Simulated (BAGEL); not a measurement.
# singlet CH2F3Si+: a chain of runs

Aim: the energy (singlet CH2F3Si+, HF/def2-SV(P)), then a single-point energy (doublet CH2F3Si, NEVPT2(3,3)/def2-SV(P)), then the energy (doublet CH2F3Si, CASPT2(3,3)/def2-SV(P)) of CH2F3Si. 

The calculation is run with BAGEL 1.2.2.

## Step 1: The structure to begin with

The species is CH2F3Si+ (7 atoms), meant as a singlet with charge +1. SMILES of the parent species: `[CH2][Si](F)(F)F`. The C1–H6 distance was set to 1.463 Å, away from the relaxed value. That shape belongs to the parent species and isn't relaxed for this state.

Bond lengths: C1–Si2 1.812 Å, Si2–F3 1.577 Å, Si2–F4 1.578 Å, Si2–F5 1.577 Å, C1–H7 1.084 Å. Angles: C1–Si2–F3 111.1°, C1–Si2–F4 112.7°, C1–Si2–F5 111.2°, F3–Si2–F4 106.8°, F3–Si2–F5 108.2°, F4–Si2–F5 106.7°, Si2–C1–H7 122.2°. A long bond or contact: C1–H6 1.463 Å.

## Step 2: A single-point energy at HF/def2-SV(P) (density fitting with svp-jkfit) (run 1)

Contents of calc.json:

```json
{ "bagel" : [

{
  "title" : "molecule",
  "basis" : "def2-sv_p_.json",
  "df_basis" : "svp-jkfit",
  "angstrom" : false,
  "geometry" : [
    { "atom" : "C", "xyz" : [ -0.61999646,  0.61724880,  1.58915763 ] },
    { "atom" : "Si", "xyz" : [  1.52427577, -0.63488373, -0.76733085 ] },
    { "atom" : "F", "xyz" : [  0.70507949,  0.19546193, -3.50875654 ] },
    { "atom" : "F", "xyz" : [  1.62348639, -3.61517080, -0.76279551 ] },
    { "atom" : "F", "xyz" : [  4.30973208,  0.31413673, -0.30075747 ] },
    { "atom" : "H", "xyz" : [ -3.27130489,  1.16444924,  1.02460950 ] },
    { "atom" : "H", "xyz" : [ -0.03153575,  0.97894238,  3.51781211 ] }
  ]
},
{ "title" : "hf", "charge" : 1 },
{ "title" : "print", "file" : "orbitals.molden", "orbitals" : true }

]}
```

The basis set def2-SV(P) is read from a file made from the Basis Set Exchange's data (not shown).

Command:

```bash
BAGEL_NUM_THREADS=1 BAGEL calc.json > calc.out
```

Standard output:

```text
* using 1 threads per process

  ===============================================================
  ===============================================================

  *** Geometry ***

[... 20 lines left out ...]
  === Nuclear Repulsion ===
   251.4926778074

      * DIIS with orbital gradients will be used.

  === RHF iteration (def2-sv_p_.json) ===
      0       -625.30713639          0.02639326           0.06
      1       -625.51905521          0.01718494           0.06
      2       -625.64321354          0.00123420           0.06
[... 11 lines of this table left out ...]
     14       -625.64452905          0.00000001           0.06
    * SCF iteration converged.

    * Permanent dipole moment:
           (    2.699319,    -1.462693,    -2.640756) a.u.

    * METHOD: HF                                   1.01

    * METHOD: PRINT                                0.02

  ===============================================================
```

Wall time 1.4 s (1 thread of Arm Neoverse V1, shared host); peak memory 0.14 GiB.

## Step 3: Doublet neutral CH2F3Si: a single-point energy at NEVPT2(3,3)/def2-SV(P) (density fitting with svp-jkfit) (run 2)

Contents of input.json:

```json
{ "bagel": [

{
  "title": "molecule",
  "basis": "def2-sv_p_.json",
  "df_basis": "svp-jkfit",
  "geometry": [
    { "atom": "C", "xyz": [    -0.61999646,     0.61724880,     1.58915763 ] },
    { "atom": "Si", "xyz": [     1.52427577,    -0.63488373,    -0.76733085 ] },
    { "atom": "F", "xyz": [     0.70507949,     0.19546193,    -3.50875654 ] },
    { "atom": "F", "xyz": [     1.62348639,    -3.61517080,    -0.76279551 ] },
    { "atom": "F", "xyz": [     4.30973208,     0.31413673,    -0.30075747 ] },
    { "atom": "H", "xyz": [    -3.27130489,     1.16444924,     1.02460950 ] },
    { "atom": "H", "xyz": [    -0.03153575,     0.97894238,     3.51781211 ] }
  ]
},

{ "title": "hf", "charge": 1 },

{ "title": "casscf", "nstate": 1, "nact": 3, "nclosed": 23, "nspin": 1, "active": [24, 25, 26], "maxiter": 200, "natocc": "true" },

{
  "title": "nevpt2",
  "nstate": 1,
  "nact": 3,
  "nclosed": 23,
  "nspin": 1,
  "active": [24, 25, 26],
  "maxiter": 200,
  "natocc": "true",
  "ncore": 9
},

{ "title": "print", "file": "orbitals.molden", "orbitals": "true" }

]}
```

The basis set def2-SV(P) is read from a file made from the Basis Set Exchange's data (not shown).

Command:

```bash
BAGEL_NUM_THREADS=1 BAGEL input.json > input.out
```

Standard output:

```text
* using 1 threads per process

  ===============================================================
  ===============================================================

  *** Geometry ***

[... 31 lines left out ...]
    * SCF iteration converged.
[... 1 line left out ...]
    * Permanent dipole moment:
[... 28 lines left out ...]
    * Second-order optimization converged. *
[... 11 lines left out ...]
     * ci vector, state   0, <S^2> = 0.7500
[... 4 lines left out ...]
    * METHOD: CASSCF                               2.93

    * freezing 9 orbitals

  === DF-NEVPT2 calculation ===

    * 3-index integral transformation done
    * assembly done

      NEVPT2 correlation energy:   -0.7247651931      0.18

          (+0)     -0.6558075292
          (+0)'    -0.0166168566
          (+1)     -0.0079897369
          (+1)'    -0.0003516990
          (+2)     -0.0002129945
          (-1)     -0.0318944780
          (-1)'    -0.0044851987
          (-2)     -0.0074067003

      NEVPT2 total energy:       -626.7728046719

    * METHOD: NEVPT2                               0.30

    * METHOD: PRINT                                0.02

  ===============================================================
```

Run time: 4.8 s. Hardware: 1 thread of Arm Neoverse V1, shared host; peak memory 0.14 GiB.

## Step 4: Doublet neutral CH2F3Si: the energy at CASPT2(3,3)/def2-SV(P) (density fitting with svp-jkfit) (run 3)

Contents of input.json:

```json
{ "bagel": [

{
  "title": "molecule",
  "basis": "def2-sv_p_.json",
  "df_basis": "svp-jkfit",
  "angstrom": false,
  "geometry": [
    { "atom": "C", "xyz": [ -0.61999646,  0.61724880,  1.58915763 ] },
    { "atom": "Si", "xyz": [  1.52427577, -0.63488373, -0.76733085 ] },
    { "atom": "F", "xyz": [  0.70507949,  0.19546193, -3.50875654 ] },
    { "atom": "F", "xyz": [  1.62348639, -3.61517080, -0.76279551 ] },
    { "atom": "F", "xyz": [  4.30973208,  0.31413673, -0.30075747 ] },
    { "atom": "H", "xyz": [ -3.27130489,  1.16444924,  1.02460950 ] },
    { "atom": "H", "xyz": [ -0.03153575,  0.97894238,  3.51781211 ] }
  ]
},
{ "title": "hf", "charge": 1 },
{ "title": "casscf", "nstate": 1, "nact": 3, "nclosed": 23, "nspin": 1, "active": [24, 25, 26], "maxiter": 200, "natocc": true },
{ "title": "print", "file": "orbitals.molden", "orbitals": true },
{ "title": "smith", "method": "caspt2", "ms": true, "xms": true, "sssr": true, "shift": 0.2, "shift_imag": true, "ncore": 9 }

]}
```

The basis set def2-SV(P) is read from a file made from the Basis Set Exchange's data (not shown).

Command:

```bash
BAGEL_NUM_THREADS=1 BAGEL input.json > input.out
```

Standard output:

```text
* using 1 threads per process

  ===============================================================
  ===============================================================

  *** Geometry ***

[... 33 lines left out ...]
    * Permanent dipole moment:
[... 40 lines left out ...]
     * ci vector, state   0, <S^2> = 0.7500
[... 22 lines left out ...]
       #      aibj      arbs      arbi      airj      risj      airs      arst      rist         Etot      error   time
[... 9 lines left out ...]
      ------------------------------------------------------------------------------------------------------------------

    * CASPT2 energy : state  0     -626.7787275844
        w/o shift correction       -626.7766249277
        reference weight              0.8504423697

    * METHOD: SMITH                                0.83

  ===============================================================
```

Run time: 5.4 s. Hardware: 1 thread of Arm Neoverse V1, shared host; peak memory 0.2 GiB.

## Step 5: Outcome

| quantity | value |
| --- | --- |
| run 1, HF/def2-SV(P): total energy | -625.64453 Eh |
| run 1, HF/def2-SV(P): HOMO energy | -22.67 eV |
| run 1, HF/def2-SV(P): LUMO energy | -8.65 eV |
| run 1, HF/def2-SV(P): HOMO–LUMO gap | 14.02 eV |
| doublet neutral CH2F3Si, run 2: total energy | -626.77280 Eh |
| doublet neutral CH2F3Si, run 3: total energy | -626.77873 Eh |
